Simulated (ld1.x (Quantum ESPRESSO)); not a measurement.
# Pseudopotential generation for cobalt: PAW, PBEsol, part 2 of 2

Do these settings give a usable potential? It is generated, then checked for transferability, scattering, ghosts and hardness.

ld1.x (Quantum ESPRESSO) 7.5; PBEsol, scalar-relativistic. Step numbers count through all parts.

## (3) Configuration tests

Co.test.in

```
 &input
   title='Co', zed=27., rel=1, dft='PBESOL', iswitch=2,
   config='[Ar] 3d7 4s2 4p0 4f-2'
 /
 &test
   file_pseudo='Co.UPF', nconf=8,
   configts(1)='3s2 3p6 3d7 4s2 4p0',
   configts(2)='3s2 3p6 3d7 4s1 4p0',
   configts(3)='3s2 3p6 3d7 4s0 4p0',
   configts(4)='3s2 3p6 3d6 4s0 4p0',
   configts(5)='3s2 3p6 3d8 4s0 4p0',
   configts(6)='3s2 3p6 3d6 4s2 4p1',
   configts(7)='3s2 3p6 3d7 4s1 4p1',
   configts(8)='3s2 3p6 3d5 4s0 4p0'
 /
```

Run with:

```
$ ld1.x < Co.test.in > Co.test.out
```

Co.test.out, the pseudopotential blocks, each with the warnings that came before it:

```text
     ---------------------- Testing the pseudopotential ----------------------

     Co
     scalar relativistic calculation

     atomic number is 27.00   valence charge is 17.00
     dft =SLA  PW   PSX  PSC   lsd =0 sic =0 latt =0  beta=0.20 tr2=1.0E-14
     mesh =1193 r(mesh) =  99.89935 xmin = -7.00 dx = 0.01250

     n l     nl             e AE (Ry)        e PS (Ry)    De AE-PS (Ry)
     1 0     3S   1( 2.00)       -7.50696       -7.50691       -0.00005
     2 1     3P   1( 6.00)       -4.81492       -4.81488       -0.00004
     3 2     3D   1( 7.00)       -0.60486       -0.60483       -0.00003
     2 0     4S   1( 2.00)       -0.40343       -0.40342       -0.00001
     3 1     4P   1( 0.00)       -0.09167       -0.09167       -0.00000

     eps = 6.0E-15  iter = 11

     Etot =   -2783.805460 Ry,   -1391.902730 Ha,  -37875.602796 eV
     Etotps =  -373.599380 Ry,    -186.799690 Ha,   -5083.078517 eV

     Ekin =     327.817894 Ry,     163.908947 Ha,    4460.189660 eV
     Encl =    -836.465435 Ry,    -418.232718 Ha,  -11380.692023 eV
     Ehrt =     251.134485 Ry,     125.567243 Ha,    3416.858740 eV
     Ecxc =    -116.086324 Ry,     -58.043162 Ha,   -1579.434895 eV

     ---------------------- End of pseudopotential test ----------------------

     ---------------------- Testing the pseudopotential ----------------------

     Co
     [...]
     n l     nl             e AE (Ry)        e PS (Ry)    De AE-PS (Ry)
     1 0     3S   1( 2.00)       -8.15564       -8.15558       -0.00006
     2 1     3P   1( 6.00)       -5.46461       -5.46457       -0.00004
     3 2     3D   1( 7.00)       -1.24860       -1.24855       -0.00004
     2 0     4S   1( 1.00)       -0.93769       -0.93769       -0.00000
     3 1     4P   1( 0.00)       -0.54515       -0.54513       -0.00001

     eps = 3.5E-15  iter = 10

     Etot =   -2783.140642 Ry,   -1391.570321 Ha,  -37866.557492 eV
     Etotps =  -372.934501 Ry,    -186.467251 Ha,   -5074.032381 eV
     dEtot_ae =       0.664818 Ry
     dEtot_ps =       0.664879 Ry,   Delta E=      -0.000061 Ry

     [...]
     ---------------------- End of pseudopotential test ----------------------

     ---------------------- Testing the pseudopotential ----------------------

     Co
     [...]
     n l     nl             e AE (Ry)        e PS (Ry)    De AE-PS (Ry)
     1 0     3S   1( 2.00)       -8.90546       -8.90541       -0.00005
     2 1     3P   1( 6.00)       -6.21507       -6.21506       -0.00001
     3 2     3D   1( 7.00)       -1.98701       -1.98696       -0.00005
     2 0     4S   1( 0.00)       -1.52376       -1.52380        0.00004
     3 1     4P   1( 0.00)       -1.06215       -1.06212       -0.00003

     eps = 2.6E-15  iter = 16

     Etot =   -2781.913433 Ry,   -1390.956717 Ha,  -37849.860468 eV
     Etotps =  -371.707164 Ry,    -185.853582 Ha,   -5057.333599 eV
     dEtot_ae =       1.892026 Ry
     dEtot_ps =       1.892217 Ry,   Delta E=      -0.000190 Ry

     [...]
     ---------------------- End of pseudopotential test ----------------------

     ---------------------- Testing the pseudopotential ----------------------

     Co
     [...]
     n l     nl             e AE (Ry)        e PS (Ry)    De AE-PS (Ry)
     1 0     3S   1( 2.00)      -10.32140      -10.32136       -0.00004
     2 1     3P   1( 6.00)       -7.61363       -7.61357       -0.00006
     3 2     3D   1( 6.00)       -3.31702       -3.31692       -0.00010
     2 0     4S   1( 0.00)       -2.36080       -2.36094        0.00013
     3 1     4P   1( 0.00)       -1.80280       -1.80331        0.00051

     eps = 7.0E-15  iter = 14

     Etot =   -2779.279464 Ry,   -1389.639732 Ha,  -37814.023495 eV
     Etotps =  -369.073162 Ry,    -184.536581 Ha,   -5021.496177 eV
     dEtot_ae =       4.525995 Ry
     dEtot_ps =       4.526219 Ry,   Delta E=      -0.000223 Ry

     [...]
     ---------------------- End of pseudopotential test ----------------------

     ---------------------- Testing the pseudopotential ----------------------

     Co
     [...]
     n l     nl             e AE (Ry)        e PS (Ry)    De AE-PS (Ry)
     1 0     3S   1( 2.00)       -7.73979       -7.73988        0.00009
     2 1     3P   1( 6.00)       -5.06032       -5.06047        0.00015
     3 2     3D   1( 8.00)       -0.89828       -0.89833        0.00005
     2 0     4S   1( 0.00)       -0.81196       -0.81200        0.00004
     3 1     4P   1( 0.00)       -0.45747       -0.45746       -0.00001

     eps = 9.8E-15  iter = 13

     Etot =   -2783.333427 Ry,   -1391.666714 Ha,  -37869.180467 eV
     Etotps =  -373.127215 Ry,    -186.563607 Ha,   -5076.654380 eV
     dEtot_ae =       0.472033 Ry
     dEtot_ps =       0.472165 Ry,   Delta E=      -0.000133 Ry

     [...]
     ---------------------- End of pseudopotential test ----------------------

     ---------------------- Testing the pseudopotential ----------------------

     Co
     [...]
     n l     nl             e AE (Ry)        e PS (Ry)    De AE-PS (Ry)
     1 0     3S   1( 2.00)       -8.09033       -8.08938       -0.00095
     2 1     3P   1( 6.00)       -5.38428       -5.38327       -0.00101
     3 2     3D   1( 6.00)       -1.11590       -1.11503       -0.00087
     2 0     4S   1( 2.00)       -0.57290       -0.57271       -0.00019
     3 1     4P   1( 1.00)       -0.19249       -0.19261        0.00012

     eps = 6.8E-15  iter = 15

     Etot =   -2783.093167 Ry,   -1391.546584 Ha,  -37865.911564 eV
     Etotps =  -372.887417 Ry,    -186.443709 Ha,   -5073.391766 eV
     dEtot_ae =       0.712292 Ry
     dEtot_ps =       0.711963 Ry,   Delta E=       0.000329 Ry

     [...]
     ---------------------- End of pseudopotential test ----------------------

     ---------------------- Testing the pseudopotential ----------------------

     Co
     [...]
     n l     nl             e AE (Ry)        e PS (Ry)    De AE-PS (Ry)
     1 0     3S   1( 2.00)       -7.64311       -7.64297       -0.00014
     2 1     3P   1( 6.00)       -4.95143       -4.95130       -0.00013
     3 2     3D   1( 7.00)       -0.73701       -0.73690       -0.00011
     2 0     4S   1( 1.00)       -0.48757       -0.48756       -0.00001
     3 1     4P   1( 1.00)       -0.15556       -0.15556        0.00000

     eps = 9.0E-15  iter = 16

     Etot =   -2783.483325 Ry,   -1391.741663 Ha,  -37871.219934 eV
     Etotps =  -373.277222 Ry,    -186.638611 Ha,   -5078.695328 eV
     dEtot_ae =       0.322134 Ry
     dEtot_ps =       0.322158 Ry,   Delta E=      -0.000024 Ry

     [...]
     ---------------------- End of pseudopotential test ----------------------

     Warning: n=3, l=2 expected 0 nodes, found 1
     ---------------------- Testing the pseudopotential ----------------------

     Co
     [...]
     n l     nl             e AE (Ry)        e PS (Ry)    De AE-PS (Ry)
     1 0     3S   1( 2.00)      -11.93040      -11.93068        0.00028
     2 1     3P   1( 6.00)       -9.20118       -9.20133        0.00015
     3 2     3D   1( 5.00)       -4.84475       -4.84479        0.00004
     2 0     4S   1( 0.00)       -3.30232       -3.30313        0.00082
     3 1     4P   1( 0.00)       -2.65753       -2.66132        0.00379

     eps = 5.5E-15  iter = 14

     Etot =   -2775.213964 Ry,   -1387.606982 Ha,  -37758.709539 eV
     Etotps =  -365.007488 Ry,    -182.503744 Ha,   -4966.179869 eV
     dEtot_ae =       8.591496 Ry
     dEtot_ps =       8.591892 Ry,   Delta E=      -0.000396 Ry

     [...]
     ---------------------- End of pseudopotential test ----------------------
```

Excitation and ionisation energies from 3s2 3p6 3d7 4s2 4p0, with the error of the potential. A star marks tests that logged a warning.

```tsv
valence configuration	charge	ΔE all-electron (eV)	error AE − PS (meV)
3s2 3p6 3d7 4s1 4p0	+1	9.045	-0.8
3s2 3p6 3d7 4s0 4p0	+2	25.742	-2.6
3s2 3p6 3d6 4s0 4p0	+3	61.579	-3.0
3s2 3p6 3d8 4s0 4p0	+1	6.422	-1.8
3s2 3p6 3d6 4s2 4p1	0	9.691	+4.5
3s2 3p6 3d7 4s1 4p1	0	4.383	-0.3
3s2 3p6 3d5 4s0 4p0 *	+4	116.893	-5.4
```

## (4) Logarithmic derivatives

Taken from the files of the generation run. The phase is arctan(r·u′/u) with u = r·R, unwrapped, with energies in Ry. A pole is an energy at which the radial function vanishes at the test radius. The pseudo phase is shifted by a multiple of π to meet the all-electron one at the reference energy. Levels narrower than the energy grid can be missing from the poles. The last column is the largest difference on the grid between −1 and +1 Ry.

```tsv
channel	radius (bohr)	reference (Ry)	poles AE	poles PS	window around the reference with phases within 0.05 rad (Ry)	largest difference near zero (rad)
s	1.71	-0.40	-7.31	-7.31	the whole range	0.001
p	1.71	-0.09	-4.50	-4.50	the whole range	0.000
d	1.71	-0.60	0.09	0.09	the whole range	0.000
f	1.71	-0.05	none	none	the whole range	0.000
```

Phases (rad) along the scan:

```csv
E (Ry),s AE,s PS,f AE,f PS
-10.00,1.344,1.344,1.407,1.407
-9.52,1.330,1.329,1.404,1.404
-9.04,1.308,1.308,1.401,1.401
-8.56,1.270,1.269,1.397,1.397
-8.08,1.155,1.155,1.393,1.393
-7.60,-0.953,-0.953,1.389,1.389
-7.12,-1.652,-1.652,1.385,1.385
-6.64,-1.730,-1.730,1.381,1.381
-6.16,-1.765,-1.765,1.376,1.376
-5.68,-1.789,-1.789,1.371,1.371
-5.20,-1.810,-1.810,1.365,1.365
-4.72,-1.830,-1.830,1.359,1.359
-4.24,-1.851,-1.851,1.352,1.352
-3.76,-1.873,-1.873,1.345,1.345
-3.28,-1.899,-1.899,1.337,1.337
-2.80,-1.930,-1.930,1.328,1.328
-2.32,-1.967,-1.967,1.318,1.318
-1.84,-2.013,-2.013,1.307,1.307
-1.36,-2.074,-2.074,1.294,1.294
-0.88,-2.155,-2.155,1.279,1.279
-0.40,-2.272,-2.272,1.262,1.262
0.08,-2.444,-2.444,1.242,1.242
0.56,-2.708,-2.709,1.219,1.219
1.04,-3.087,-3.088,1.190,1.190
1.52,-3.517,-3.519,1.154,1.154
2.00,-3.870,-3.873,1.108,1.108
2.48,-4.110,-4.113,1.048,1.048
2.96,-4.267,-4.270,0.965,0.965
3.44,-4.374,-4.377,0.845,0.845
3.92,-4.450,-4.454,0.663,0.662
4.40,-4.508,-4.511,0.378,0.376
4.88,-4.552,-4.556,-0.032,-0.036
```

## (5) Plane-wave convergence, by spherical Bessel functions

A separate test, outside the generator: the pseudo-atom's Hamiltonian at the reference potential is diagonalised in spherical Bessel functions j_l(qr) that vanish at 20 bohr, with q² up to the cutoff.

All-electron valence levels (Ry): 3s -7.5070, 4s -0.4034, 3p -4.8149, 4p -0.0917, 3d -0.6049. The lowest levels of each channel (Ry) by cutoff; the last column sums, over occupied levels, occupation times the distance from the level at 400 Ry. A positive value at high cutoff is not a bound level.

```csv
cutoff (Ry),s #1,s #2,p #1,p #2,d #1,f #1,Σ f·Δε (mRy)
8,-6.5157,-0.2779,-3.7933,-0.0302,0.0615,0.1126,13028.5
15,-7.2695,-0.3432,-4.6509,-0.0507,0.0611,0.1126,6241.7
25,-7.4792,-0.3757,-4.7996,-0.0599,0.0604,0.1126,4860.1
40,-7.5063,-0.3961,-4.8142,-0.0744,0.0546,0.1126,4636.6
55,-7.5065,-0.4027,-4.8147,-0.0904,-0.1364,0.1126,3283.8
70,-7.5069,-0.4033,-4.8148,-0.0911,-0.3966,0.1126,1459.1
100,-7.5069,-0.4034,-4.8149,-0.0916,-0.5830,0.1126,153.6
140,-7.5070,-0.4034,-4.8149,-0.0916,-0.6037,0.1126,8.4
200,-7.5070,-0.4034,-4.8149,-0.0917,-0.6046,0.1126,2.0
230,-7.5070,-0.4034,-4.8149,-0.0917,-0.6048,0.1126,0.8
300,-7.5070,-0.4034,-4.8149,-0.0917,-0.6049,0.1126,0.3
400,-7.5070,-0.4034,-4.8149,-0.0917,-0.6049,0.1126,0.0
```

The sum stays within 10 mRy from 140 Ry and within 1 mRy from 230 Ry. The sum leaves out empty levels, which can need more. Ghost test: no level below the all-electron spectrum of its channel (s, p, d, f tested).

## (6) Results

What follows sums up all 2 parts.

```
                                                quantity                                                           value
               cutoffs for 10 and 1 mRy, occupied levels                                               140 Ry and 230 Ry
                                            bound ghosts                                                      none found
                            largest test error (AE − PS)  -5.4 meV, for 3s2 3p6 3d5 4s0 4p0 (this test logged a warning)
largest phase difference near zero energy, channels read                                                       0.001 rad
         lowest eigenvalue of the overlap (Bessel basis)                                                       0.090 (p)
               density cutoff estimated by the generator                                                          827 Ry
```

**Reading.** The worst unpolarised test, 3s2 3p6 3d5 4s0 4p0, is off by 5.4 meV on 116.9 eV; by total energies transferability rates as good. By its cutoff, 140 Ry for the looser tolerance, it is very hard. The slowest occupied level is 3d: taken alone it needs 180 Ry to come within 1 mRy, against 55 Ry for 4s. No bound ghost shows below the valence levels. Near zero energy the phases of the channels with partial waves agree within 0.001 rad.

Timing: the run behind this took 4.3 s on one thread of Intel Xeon Platinum 8488C. The machine was shared, so the time is rough.
